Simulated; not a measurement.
# Nb2SbN: lattice vibrations and screening

This session takes Nb2SbN and sets out to find the equilibrium cell, tighten the relaxation for response calculations, compute the phonons at Γ and, if it has a gap, its response to an electric field and read the electric field gradients at the nuclei.

Method: DFT PBE, scalar-relativistic, plane waves, PAW.

## 1. The starting structure

It takes space group P-3m1 (No. 164, trigonal). Conventional cell: a = 3.267 Å, b = 3.267 Å, c = 6.098 Å, α = 90.00°, β = 90.00°, γ = 120.00°. Around Nb (site symmetry 3m) lie 3 Sb at 2.43 Å and 3 N at 2.43 Å. Around Sb (site symmetry -3m) lie 6 Nb at 2.43 Å. Around N (site symmetry -3m) lie 6 Nb at 2.43 Å.

Structure file:

```cif
data_structure
_symmetry_space_group_name_H-M 'P 1'
_symmetry_Int_Tables_number 1
_cell_length_a 3.2670
_cell_length_b 3.2670
_cell_length_c 6.0980
_cell_angle_alpha 90.000
_cell_angle_beta 90.000
_cell_angle_gamma 120.000
_cell_volume 56.37
loop_
_atom_site_label
_atom_site_type_symbol
_atom_site_fract_x
_atom_site_fract_y
_atom_site_fract_z
_atom_site_occupancy
Nb1 Nb 0.33333 0.66667 0.25000 1
Nb2 Nb 0.66667 0.33333 0.75000 1
Sb1 Sb 0.00000 0.00000 0.50000 1
N1 N 0.00000 0.00000 0.00000 1
```

This is a trial structure built by rule; it need not be a known or stable form of this composition.

## 2. Probe: one point at the start

input.yaml

```yaml
crystal:
  lattice:
    - [3.2670101745, 0.0, 0.0]
    - [-1.6335050872, 2.8293138055, 0.0]
    - [0.0, 0.0, 6.0979762082]
  atoms:
    - { symbol: Nb, position: [0.3333333333, 0.6666666667, 0.25] }
    - { symbol: Nb, position: [0.6666666667, 0.3333333333, 0.75] }
    - { symbol: Sb, position: [0.0, 0.0, 0.5] }
    - { symbol: "N", position: [0.0, 0.0, 0.0] }
basis:
  ecutwfc: 420
kpoints:
  mp_grid: { grid: [6, 6, 4] }
hamiltonian:
  xc: pbe
scf:
  occupations: { method: gaussian, width: 0.1 }
output:
  forces: true
  stress: true
  eigenvalues: true
```

Log (excerpt; [...] marks lines left out):

```text
Warning: RAYON_NUM_THREADS=1 ignored (pool sized by the plan → 1); use --threads N
[...]
Pseudopotentials: kind: paw
Pseudopotential: Nb, paw, valence charge 13, recommended cutoff 420 eV (normal), Nb.paw
Pseudopotential: Sb, paw, valence charge 15, recommended cutoff 420 eV (normal), Sb.paw
Pseudopotential: N, paw, valence charge 5, recommended cutoff 420 eV (normal), N.paw
Functional definition: PBE
[...]
Crystal: 4 atoms, lattice volume = 56.366 Å³
Basis set: ecut = 420 eV, 1101 PW (Γ), exchange–correlation on 48×48×90 points (8 copies of the dense FFT grid, shifted against one another)
Bands: 28, of which v1, the nominal top of the filled ones, is band 23 counted from 1 (22 counted from 0)
Symmetry: 12 space group operations
[...]
SCF converged after 7 iterations
Free energy (F): -15968.620007 eV
[...]
E sigma→0 (E₀):  -15968.615674 eV
Entropy (-TS):   -0.008666 eV (-2.167 meV/atom)
Fermi energy:    19.179175 eV
[...]
--- Forces (eV/Å), atoms counted from 1 ---
  atom   1  Nb     0.00000000     0.00000000   -11.28236279
  atom   2  Nb    -0.00000000    -0.00000000    11.28236279
  atom   3  Sb    -0.00000000     0.00000000     0.00000000
  atom   4  N      0.00000000    -0.00000000     0.00000000
[...]
--- Stress (GPa, compression-positive) ---
       44.769206       0.000000      -0.000000
        0.000000      44.769206      -0.000000
       -0.000000      -0.000000      62.386725
  P = ⅓ Tr σ = 50.6417 GPa (506.417 kbar)
--- Band table (eV; the first three rows and the last of 24) ---
[...]
```

It took 2 s on 1 thread of an Arm CPU, shared host; peak memory 0.41 GiB.

The probe gives pressure 50.6 GPa, largest force 11.28 eV/Å, gap on this mesh none (metal). Stress or forces are large, so a loose relaxation on a coarse mesh comes first.

## 3. Rough relaxation on the coarse mesh

input.yaml, as its differences from that of step 2:

```diff
@@ -13,3 +13,3 @@
 kpoints:
-  mp_grid: { grid: [6, 6, 4] }
+  mp_grid: { grid: [9, 9, 4] }
 hamiltonian:
@@ -22 +22,6 @@
   eigenvalues: true
+relax:
+  adjacent_minimum: "off"
+  f_tol: 0.05
+  max_steps: 80
+  cell: { stress_tol: 0.5 }
```

Log:

```text
Warning: RAYON_NUM_THREADS=1 ignored (pool sized by the plan → 1); use --threads N
Engine: dft, aarch64-unknown-linux-gnu
Pseudopotentials: kind: paw
Pseudopotential: Nb, paw, valence charge 13, recommended cutoff 420 eV (normal), Nb.paw
Pseudopotential: Sb, paw, valence charge 15, recommended cutoff 420 eV (normal), Sb.paw
Pseudopotential: N, paw, valence charge 5, recommended cutoff 420 eV (normal), N.paw
Functional definition: PBE
  parameter kappa = 0.804
  parameter beta = 0.06672455060314922
  exchange = pbe_x(kappa = kappa, mu = beta*pi^2/3)
  correlation = pbe_c(beta = beta)
Crystal: 4 atoms, lattice volume = 56.366 Å³
Basis set: ecut = 420 eV, 1101 PW (Γ), exchange–correlation on 48×48×90 points (8 copies of the dense FFT grid, shifted against one another)
Bands: 28, of which v1, the nominal top of the filled ones, is band 23 counted from 1 (22 counted from 0)
Symmetry: 12 space group operations
Space group: P-3m1 (ITA 164), of the structure as read, at distance tolerance 3.8e-5 Å
k-points: 43 of 324
Non-local potential: Nb, projectors of the file, l = 0: 3, l = 1: 2, l = 2: 2, l = 3: 1
Non-local potential: Sb, projectors of the file, l = 0: 2, l = 1: 2, l = 2: 2, l = 3: 2
Non-local potential: N, projectors of the file, l = 0: 2, l = 1: 2, l = 2: 1
PAW form: soft (Blöchl's): semilocal exchange-correlation on the pseudo side does not see the compensation charge
PAW one-centre angular grid: Nb, 590 points (default); XC on 64 Gauss nodes
PAW one-centre angular grid: Sb, 590 points (default); XC on 64 Gauss nodes
PAW one-centre angular grid: N, 110 points (default); XC on 64 Gauss nodes
Initial density: superposition of atomic densities (neutral atoms: chi_scale 0, normalization atom), corrected by the library's trained network
Initial wavefunctions: pseudopotential atomic-orbital guess
Functional: x = pbe(κ = 0.804, μ = 0.2195149727645171), c = pbe(β = 0.06672455060314922)
SCF iter   1: F=—  HF=-15968.622734 eV  |F-HF|=—  |Δ(HF+E_count)|=         —  Δρ=1.26e-2  dr2=5.38e-2  ethr=1.77e-3  ⟨swp⟩=6.0  Hψ=5594  notcnv=0
preconditioner: auto → Kerker (q_TF=auto, 2.637 Å⁻¹)  [metal: Δε(μ)=0.070 eV  Ē_g=20.314 eV  σ=0.100 eV  W_gap=0.34  n_scr=22 (ndim 8)  ℏωp=32.1 eV  f_vac=0.000  D(μ)=1.56/eV (n_scr^D=10)]
SCF iter   2: F=—  HF=-15968.619110 eV  |F-HF|=—  |Δ(HF+E_count)|=   3.62e-3  Δρ=7.29e-3  dr2=1.78e-2  ethr=1.17e-4  ⟨swp⟩=1.0  Hψ=1548  notcnv=0
SCF iter   3: F=—  HF=-15968.618210 eV  |F-HF|=—  |Δ(HF+E_count)|=   9.01e-4  Δρ=1.07e-3  dr2=6.60e-4  ethr=3.88e-5  ⟨swp⟩=2.0  Hψ=1509  notcnv=0  defer=2
SCF iter   4: F=—  HF=-15968.618117 eV  |F-HF|=—  |Δ(HF+E_count)|=   9.30e-5  Δρ=2.44e-4  dr2=3.04e-5  ethr=1.43e-6  ⟨swp⟩=2.0  Hψ=1549  notcnv=0  defer=2
SCF iter   5: F=—  HF=-15968.618122 eV  |F-HF|=—  |Δ(HF+E_count)|=   5.66e-6  Δρ=5.39e-5  dr2=1.71e-6  ethr=6.60e-8  ⟨swp⟩=2.6  Hψ=1577  notcnv=0  defer=2
SCF iter   6: F=—  HF=-15968.618123 eV  |F-HF|=—  |Δ(HF+E_count)|=   5.33e-8  Δρ=1.30e-5  dr2=1.99e-7  ethr=3.72e-9  ⟨swp⟩=2.0  Hψ=1599  notcnv=0  defer=2
SCF iter   7: F=-15968.618122 eV  HF=-15968.618123 eV  |F-HF|=1.23e-8  |Δ(HF+E_count)|=   3.61e-9  Δρ=4.19e-6  dr2=1.78e-8  ethr=2.17e-10  ⟨swp⟩=6.8  Hψ=4287  notcnv=0
SCF 1 converged in 7 iterations: F = -15968.618122 eV  dr2 = 1.78e-8
relax step   1: F+E_penalty+E_count = -15968.61812249 eV  Δ(F+E_penalty+E_count) = +0.000e0 eV  max|allowed force component| = 1.145e1 eV/Å  Δτ_max = 0.0000 Å  P = +50.822 GPa  Ω = 56.366 Å³  (7 SCF iters, dr2 threshold 1.00e-7 eV, accepted)
Crystal: 4 atoms, lattice volume = 59.770 Å³
Basis set: ecut = 420 eV, 1185 PW (Γ), exchange–correlation on 48×48×90 points (8 copies of the dense FFT grid, shifted against one another)
Initial density: handed on by an earlier stage of this run
Initial wavefunctions: those handed on with the density
iter 1 solved again at ethr=2.55e-3 eV; its pass at ethr=3.10e-3 eV (dr2=1.17e0 eV) is discarded
SCF iter   1: F=—  HF=-15972.678186 eV  |F-HF|=—  |Δ(HF+E_count)|=         —  Δρ=2.83e-2  dr2=1.17e0  ethr=2.55e-3  ⟨swp⟩=1.0  Hψ=7594  notcnv=0
preconditioner: auto → Kerker (q_TF=auto, 2.612 Å⁻¹)  [metal: Δε(μ)=0.044 eV  Ē_g=7.086 eV  σ=0.100 eV  W_gap=0.25  n_scr=22 (ndim 8)  ℏωp=21.5 eV  f_vac=0.000  D(μ)=2.48/eV (n_scr^D=22)]
SCF iter   2: F=—  HF=-15972.582376 eV  |F-HF|=—  |Δ(HF+E_count)|=   9.58e-2  Δρ=1.44e-2  dr2=4.40e-1  ethr=2.54e-3  ⟨swp⟩=2.0  Hψ=1306  notcnv=0
SCF iter   3: F=—  HF=-15972.518029 eV  |F-HF|=—  |Δ(HF+E_count)|=   6.43e-2  Δρ=3.38e-3  dr2=3.97e-2  ethr=9.56e-4  ⟨swp⟩=2.0  Hψ=1700  notcnv=0  defer=18
SCF iter   4: F=—  HF=-15972.510563 eV  |F-HF|=—  |Δ(HF+E_count)|=   7.47e-3  Δρ=1.25e-3  dr2=7.43e-4  ethr=8.62e-5  ⟨swp⟩=2.0  Hψ=1560  notcnv=0  defer=18
SCF iter   5: F=—  HF=-15972.510545 eV  |F-HF|=—  |Δ(HF+E_count)|=   1.82e-5  Δρ=1.89e-4  dr2=3.38e-5  ethr=1.62e-6  ⟨swp⟩=2.0  Hψ=1579  notcnv=0  defer=18
SCF iter   6: F=—  HF=-15972.510551 eV  |F-HF|=—  |Δ(HF+E_count)|=   6.10e-6  Δρ=5.23e-5  dr2=2.21e-6  ethr=7.34e-8  ⟨swp⟩=2.4  Hψ=1732  notcnv=0  defer=18
SCF iter   7: F=-15972.510550 eV  HF=-15972.510550 eV  |F-HF|=8.38e-8  |Δ(HF+E_count)|=   5.55e-7  Δρ=1.41e-5  dr2=9.60e-8  ethr=8.70e-10  ⟨swp⟩=8.7  Hψ=5620  notcnv=0
SCF 2 converged in 7 iterations: F = -15972.510550 eV  dr2 = 9.60e-8
relax step   2: F+E_penalty+E_count = -15972.51055028 eV  Δ(F+E_penalty+E_count) = -3.892e0 eV  max|allowed force component| = 5.261e0 eV/Å  Δτ_max = 0.1950 Å  P = +15.771 GPa  Ω = 59.770 Å³  energy of the carried Pulay correction = -4.533e-3 eV  (7 SCF iters, dr2 threshold 4.00e-7 eV, accepted)
Crystal: 4 atoms, lattice volume = 59.080 Å³
Basis set: ecut = 420 eV, 1173 PW (Γ), exchange–correlation on 48×48×90 points (8 copies of the dense FFT grid, shifted against one another)
iter 1 solved again at ethr=2.95e-3 eV; its pass at ethr=3.10e-3 eV (dr2=1.36e0 eV) is discarded
SCF iter   1: F=—  HF=-15974.599738 eV  |F-HF|=—  |Δ(HF+E_count)|=         —  Δρ=2.82e-2  dr2=1.36e0  ethr=2.95e-3  ⟨swp⟩=1.0  Hψ=7656  notcnv=0
preconditioner: auto → Kerker (q_TF=auto, 2.617 Å⁻¹)  [metal: Δε(μ)=0.071 eV  Ē_g=7.457 eV  σ=0.100 eV  W_gap=0.36  n_scr=22 (ndim 8)  ℏωp=21.6 eV  f_vac=0.000  D(μ)=2.45/eV (n_scr^D=22)]
SCF iter   2: F=—  HF=-15974.489286 eV  |F-HF|=—  |Δ(HF+E_count)|=   1.10e-1  Δρ=1.50e-2  dr2=5.06e-1  ethr=2.95e-3  ⟨swp⟩=1.9  Hψ=1278  notcnv=0
SCF iter   3: F=—  HF=-15974.421241 eV  |F-HF|=—  |Δ(HF+E_count)|=   6.80e-2  Δρ=3.02e-3  dr2=2.51e-2  ethr=1.10e-3  ⟨swp⟩=2.0  Hψ=1733  notcnv=0  defer=19
SCF iter   4: F=—  HF=-15974.417281 eV  |F-HF|=—  |Δ(HF+E_count)|=   3.96e-3  Δρ=9.88e-4  dr2=4.49e-4  ethr=5.46e-5  ⟨swp⟩=2.0  Hψ=1451  notcnv=0  defer=19
SCF iter   5: F=—  HF=-15974.417259 eV  |F-HF|=—  |Δ(HF+E_count)|=   2.17e-5  Δρ=1.78e-4  dr2=2.76e-5  ethr=9.77e-7  ⟨swp⟩=2.0  Hψ=1610  notcnv=0  defer=19
SCF iter   6: F=—  HF=-15974.417246 eV  |F-HF|=—  |Δ(HF+E_count)|=   1.30e-5  Δρ=3.75e-5  dr2=1.11e-6  ethr=5.99e-8  ⟨swp⟩=2.0  Hψ=1411  notcnv=0  defer=19
SCF iter   7: F=-15974.417246 eV  HF=-15974.417246 eV  |F-HF|=2.03e-8  |Δ(HF+E_count)|=   2.45e-7  Δρ=6.67e-6  dr2=2.57e-8  ethr=8.70e-10  ⟨swp⟩=7.2  Hψ=4803  notcnv=0
SCF 3 converged in 7 iterations: F = -15974.417246 eV  dr2 = 2.57e-8
relax step   3: F+E_penalty+E_count = -15974.41724608 eV  Δ(F+E_penalty+E_count) = -1.907e0 eV  max|allowed force component| = 2.917e0 eV/Å  Δτ_max = 0.1812 Å  P = +11.592 GPa  Ω = 59.080 Å³  energy of the carried Pulay correction = -3.637e-3 eV  (7 SCF iters, dr2 threshold 4.00e-7 eV, accepted)
[... 12 lines left out ...]
relax step   4: F+E_penalty+E_count = -15975.01186150 eV  Δ(F+E_penalty+E_count) = -5.946e-1 eV  max|allowed force component| = 1.191e0 eV/Å  Δτ_max = 0.1950 Å  P = +8.849 GPa  Ω = 61.354 Å³  energy of the carried Pulay correction = -6.554e-3 eV  (8 SCF iters, dr2 threshold 4.00e-7 eV, accepted)
[... 12 lines left out ...]
relax step   5: F+E_penalty+E_count = -15975.00722876 eV  Δ(F+E_penalty+E_count) = +4.633e-3 eV  max|allowed force component| = 7.204e-1 eV/Å  Δτ_max = 0.0495 Å  P = -8.416 GPa  Ω = 66.070 Å³  energy of the carried Pulay correction = -1.226e-2 eV  (7 SCF iters, dr2 threshold 4.00e-7 eV, accepted)
[... 11 lines left out ...]
relax step   6: F+E_penalty+E_count = -15975.10119035 eV  Δ(F+E_penalty+E_count) = -9.396e-2 eV  max|allowed force component| = 3.089e-2 eV/Å  Δτ_max = 0.0198 Å  P = -0.189 GPa  Ω = 63.430 Å³  energy of the carried Pulay correction = -9.121e-3 eV  (6 SCF iters, dr2 threshold 4.00e-7 eV, accepted)
[... 12 lines left out ...]
relax step   7: F+E_penalty+E_count = -15975.12586726 eV  Δ(F+E_penalty+E_count) = -2.468e-2 eV  max|allowed force component| = 2.795e-2 eV/Å  Δτ_max = 0.0000 Å  P = +0.264 GPa  Ω = 63.430 Å³  stress off target by 1.49e0 GPa  SCF on the basis re-selected at this cell (its energy is not comparable with the rows above)  (6 SCF iters)
[... 13 lines left out ...]
relax step   8: F+E_penalty+E_count = -15975.12837025 eV  Δ(F+E_penalty+E_count) = -2.503e-3 eV  max|allowed force component| = 2.452e-2 eV/Å  Δτ_max = 0.0004 Å  P = +0.018 GPa  Ω = 63.490 Å³  energy of the carried Pulay correction = -7.459e-5 eV  (6 SCF iters, dr2 threshold 4.00e-7 eV, accepted)
[... 11 lines left out ...]
relax step   9: F+E_penalty+E_count = -15975.12960354 eV  Δ(F+E_penalty+E_count) = -1.233e-3 eV  max|allowed force component| = 1.324e-3 eV/Å  Δτ_max = 0.0022 Å  P = +0.020 GPa  Ω = 63.431 Å³  energy of the carried Pulay correction = -2.685e-5 eV  (6 SCF iters, dr2 threshold 4.00e-7 eV, accepted)
iter 1 solved again at ethr=1.92e-8 eV; its pass at ethr=3.10e-3 eV (dr2=8.83e-6 eV) is discarded
SCF iter   1: F=—  HF=-15975.129726 eV  |F-HF|=—  |Δ(HF+E_count)|=         —  Δρ=4.03e-5  dr2=9.88e-8  ethr=1.92e-8  ⟨swp⟩=3.1  Hψ=8564  notcnv=0
preconditioner: auto → Kerker (q_TF=auto, 2.586 Å⁻¹)  [metal: Δε(μ)=0.082 eV  Ē_g=7.413 eV  σ=0.100 eV  W_gap=0.43  n_scr=22 (ndim 8)  ℏωp=20.9 eV  f_vac=0.000  D(μ)=1.69/eV (n_scr^D=4)]
SCF iter   2: F=—  HF=-15975.129723 eV  |F-HF|=—  |Δ(HF+E_count)|=   2.56e-6  Δρ=2.13e-5  dr2=2.71e-8  ethr=2.15e-10  ⟨swp⟩=2.1  Hψ=1693  notcnv=0
iter 3 did not close the SCF: its close was put off for the readings that it lacked (scf_convergence_deferred on its scf_iter line)
SCF iter   3: F=-15975.129723 eV  HF=-15975.129723 eV  |F-HF|=1.84e-10  |Δ(HF+E_count)|=   1.70e-7  Δρ=8.32e-7  dr2=1.54e-10  ethr=5.89e-11  ⟨swp⟩=2.0  Hψ=1629  notcnv=0
iter 4 did not close the SCF: its close was put off for the readings that it lacked (scf_convergence_deferred on its scf_iter line)
SCF iter   4: F=-15975.129723 eV  HF=-15975.129723 eV  |F-HF|=0.00e0  |Δ(HF+E_count)|=  2.07e-10  Δρ=1.92e-7  dr2=1.91e-11  ethr=1.00e-12  ⟨swp⟩=2.1  Hψ=1450  notcnv=0
iter 5 did not close the SCF: its close was put off for the readings that it lacked (scf_convergence_deferred on its scf_iter line)
SCF iter   5: F=-15975.129723 eV  HF=-15975.129723 eV  |F-HF|=1.82e-12  |Δ(HF+E_count)|=  3.64e-12  Δρ=4.19e-8  dr2=1.36e-12  ethr=1.00e-12  ⟨swp⟩=1.0  Hψ=1204  notcnv=0
iter 6 did not close the SCF: its close was put off for the readings that it lacked (scf_convergence_deferred on its scf_iter line)
SCF iter   6: F=-15975.129723 eV  HF=-15975.129723 eV  |F-HF|=3.64e-12  |Δ(HF+E_count)|=  3.64e-12  Δρ=1.17e-8  dr2=7.75e-14  ethr=1.00e-12  ⟨swp⟩=1.0  Hψ=1204  notcnv=0
SCF iter   7: F=-15975.129723 eV  HF=-15975.129723 eV  |F-HF|=1.82e-12  |Δ(HF+E_count)|=  1.82e-12  Δρ=3.99e-9  dr2=1.13e-14  ethr=1.00e-12  ⟨swp⟩=1.0  Hψ=2580  notcnv=0
SCF 10 converged in 7 iterations: F = -15975.129723 eV  dr2 = 1.13e-14
relax step  10: F+E_penalty+E_count = -15975.12972339 eV  Δ(F+E_penalty+E_count) = -1.199e-4 eV  max|allowed force component| = 1.420e-3 eV/Å  Δτ_max = 0.0000 Å  P = +0.022 GPa  Ω = 63.431 Å³  stress off target by 3.58e-2 GPa  SCF on the basis re-selected at this cell (its energy is not comparable with the rows above)  (7 SCF iters)
basis re-selected at this cell: Δ(F+E_penalty+E_count) = -1.199e-4 eV, ΔP = +0.002 GPa vs the last step (what re-selecting the basis moved, of the pressure what is left beyond the Pulay correction that the steps carried, after the strain that the cell walked since its last selection, with what the two solves' SCF thresholds leave and, on support functions, any second-order correction that the steps lacked; it is no measure of the basis error at this ecutwfc). This SCF's stress stands 3.58e-2 GPa from its target on what of the cell is left free (relax.cell.stress_tol is 5.00e-1 GPa) and its largest allowed force component is 1.42e-3 eV/Å (relax.f_tol is 5.00e-2 eV/Å): within both
SCF converged after 7 iterations
Free energy (F): -15975.129723 eV
Harris-Foulkes:  -15975.129723 eV  (|F-HF|=1.82e-12)
Internal energy: -15975.121264 eV  (E = F + TS)
E sigma→0 (E₀):  -15975.125494 eV
Entropy (-TS):   -0.008459 eV (-2.115 meV/atom)
Fermi energy:    17.141717 eV
--- Per-component energies (eV) ---
  E_band       = -215.426996
  E_kinetic    = 1129.241994
  E_local      = -2890.167837  (includes V_loc(G=0)·N_el)
  E_nonlocal   = 648.009519
  E_hartree    = 1114.444745
  E_xc         = -551.119842
  E_vxc        = -600.899869  (∫ρ·V_xc dr)
  E_paw        = -10850.618921  (= ΣΔE_a)
  E_vpaw       = -730.500405  (= ΣTr[D̂ρ^β])
  E_aug_tail   = 0.000112  (compensation charges beyond the density's cutoff)
  E_ewald      = -4574.911033
  E_smearing   = -0.008459  (= −TS)
  E_closure    = -0.000000  (closes the sum)
  Σ components = -15975.129723   (vs F -15975.129723, Δ=0.00e0)
--- Forces (eV/Å), atoms counted from 1 ---
  atom   1  Nb    -0.00000000     0.00000000    -0.00142011
  atom   2  Nb     0.00000000    -0.00000000     0.00142011
  atom   3  Sb    -0.00000000     0.00000000     0.00000000
  atom   4  N      0.00000000     0.00000000     0.00000000
  max |Σ_I F_I| component: 6.57e-32 eV/Å
--- Stress (GPa, compression-positive) ---
        0.035836       0.000000       0.000000
        0.000000       0.035836       0.000000
        0.000000       0.000000      -0.004239
  P = ⅓ Tr σ = 0.0225 GPa (0.225 kbar)
--- Band table (eV; the first three rows and the last of 43) ---
  k-point 0: bands = ["-38.3936", "-38.2588", "-14.8764", "-14.2992", "-14.2992", "-14.1764", "-14.1764", "-14.1263", "-12.0255", "-12.0255", "-11.9653", "-11.9161", "-11.9161", "0.9560", "5.0419", "9.4232", "10.9865", "10.9865", "13.0577", "15.9567", "15.9567", "16.1842", "17.8207", "17.8207", "18.3464", "18.3464", "18.3710", "18.5213"]
  k-point 1: bands = ["-38.3936", "-38.2589", "-14.8729", "-14.2980", "-14.2980", "-14.1777", "-14.1777", "-14.1308", "-12.0255", "-12.0255", "-11.9648", "-11.9161", "-11.9161", "0.9751", "4.9698", "9.6581", "10.9867", "10.9867", "12.5891", "15.8810", "15.8810", "16.4029", "17.8388", "17.8388", "18.3997", "18.5614", "18.5614", "19.1251"]
  k-point 2: bands = ["-38.3935", "-38.2590", "-14.8694", "-14.2968", "-14.2968", "-14.1789", "-14.1789", "-14.1353", "-12.0255", "-12.0255", "-11.9642", "-11.9160", "-11.9160", "0.9946", "4.8999", "9.9458", "10.9870", "10.9870", "12.1226", "15.8129", "15.8129", "16.5304", "17.8572", "17.8572", "18.4279", "18.7885", "18.7885", "20.3520"]
  k-point 42: bands = ["-38.2685", "-38.2685", "-14.8169", "-14.7295", "-14.7295", "-14.4326", "-14.2204", "-14.2204", "-11.9724", "-11.9724", "-11.9407", "-11.9407", "-11.8979", "1.3505", "8.8924", "10.6731", "10.6731", "11.8103", "13.1140", "13.1140", "13.4350", "15.4384", "15.4384", "18.7754", "18.7754", "19.1184", "19.4176", "19.4176"]
--- Relaxed structure (8 steps of the walk, 8 accepted, 2 SCFs on fresh bases) ---
  F+E_penalty+E_count = -15975.12972339 eV   max|allowed force component| = 1.420e-3 eV/Å   (the final SCF, on the basis selected at the relaxed cell)
  cell:  # Å, volume = 63.4308 Å³
    - [3.2479845572518107, -2.8699506723806337e-11, -9.627420520272607e-33]
    - [-1.623992278601051, 2.81283713769397, 3.6767660677696705e-33]
    - [-2.0420318350478268e-32, -1.1186505646371381e-32, 6.942907830239174]
  atoms:
    - { symbol: Nb, position: [0.3333333333333333, 0.6666666666666669, 0.1616095227172407] }
    - { symbol: Nb, position: [0.6666666666666667, 0.3333333333333333, 0.8383904772827593] }
    - { symbol: Sb, position: [-6.852910387433695e-33, 4.998932243446019e-35, 0.5] }
    - { symbol: N, position: [-2.5123120634230553e-33, 8.260646907735011e-35, -1.042900292391581e-34] }
```

Wall time 39 s (1 thread of an Arm CPU, shared host); peak memory 0.46 GiB.

The steps of the relaxation:

```
step  energy from step 1 (eV/cell)  largest force component (eV/Å)  pressure (GPa)  volume (Å³)
   1                        0.0000                         11.4472           50.82        56.37
   2                       -3.8924                          5.2611           15.77        59.77
   3                       -5.7991                          2.9169           11.59        59.08
   4                       -6.3937                          1.1908            8.85        61.35
   5                       -6.3891                          0.7204           -8.42        66.07
   6                       -6.4831                          0.0309           -0.19        63.43
   7                       -6.5077                          0.0279            0.26        63.43
   8                       -6.5102                          0.0245            0.02        63.49
   9                       -6.5115                          0.0013            0.02        63.43
  10                       -6.5116                          0.0014            0.02        63.43
```

Step 1 is the start. Steps 7, 10 each repeat the geometry before them on a plane-wave basis chosen anew, so the energy can jump there without any move. The walk judges its steps with a correction for the finite basis (Pulay term) that this column leaves out, so accepted steps can climb here and lower ones be refused.

|  | before | after | change |
| --- | --- | --- | --- |
| a (Å) | 3.267 | 3.248 | -0.6 % |
| b (Å) | 3.267 | 3.248 | -0.6 % |
| c (Å) | 6.098 | 6.943 | +13.9 % |
| volume (Å³/atom) | 14.09 | 15.86 | +12.5 % |
| shortest distance (Å) | 2.425 | 2.185 | -9.9 % |
| space group (0.01 Å) | P-3m1 | P-3m1 | same |

The run keeps the 12 symmetry operations of the start, so it could not have lowered the symmetry.

(Part 1 of 4 ends here.)
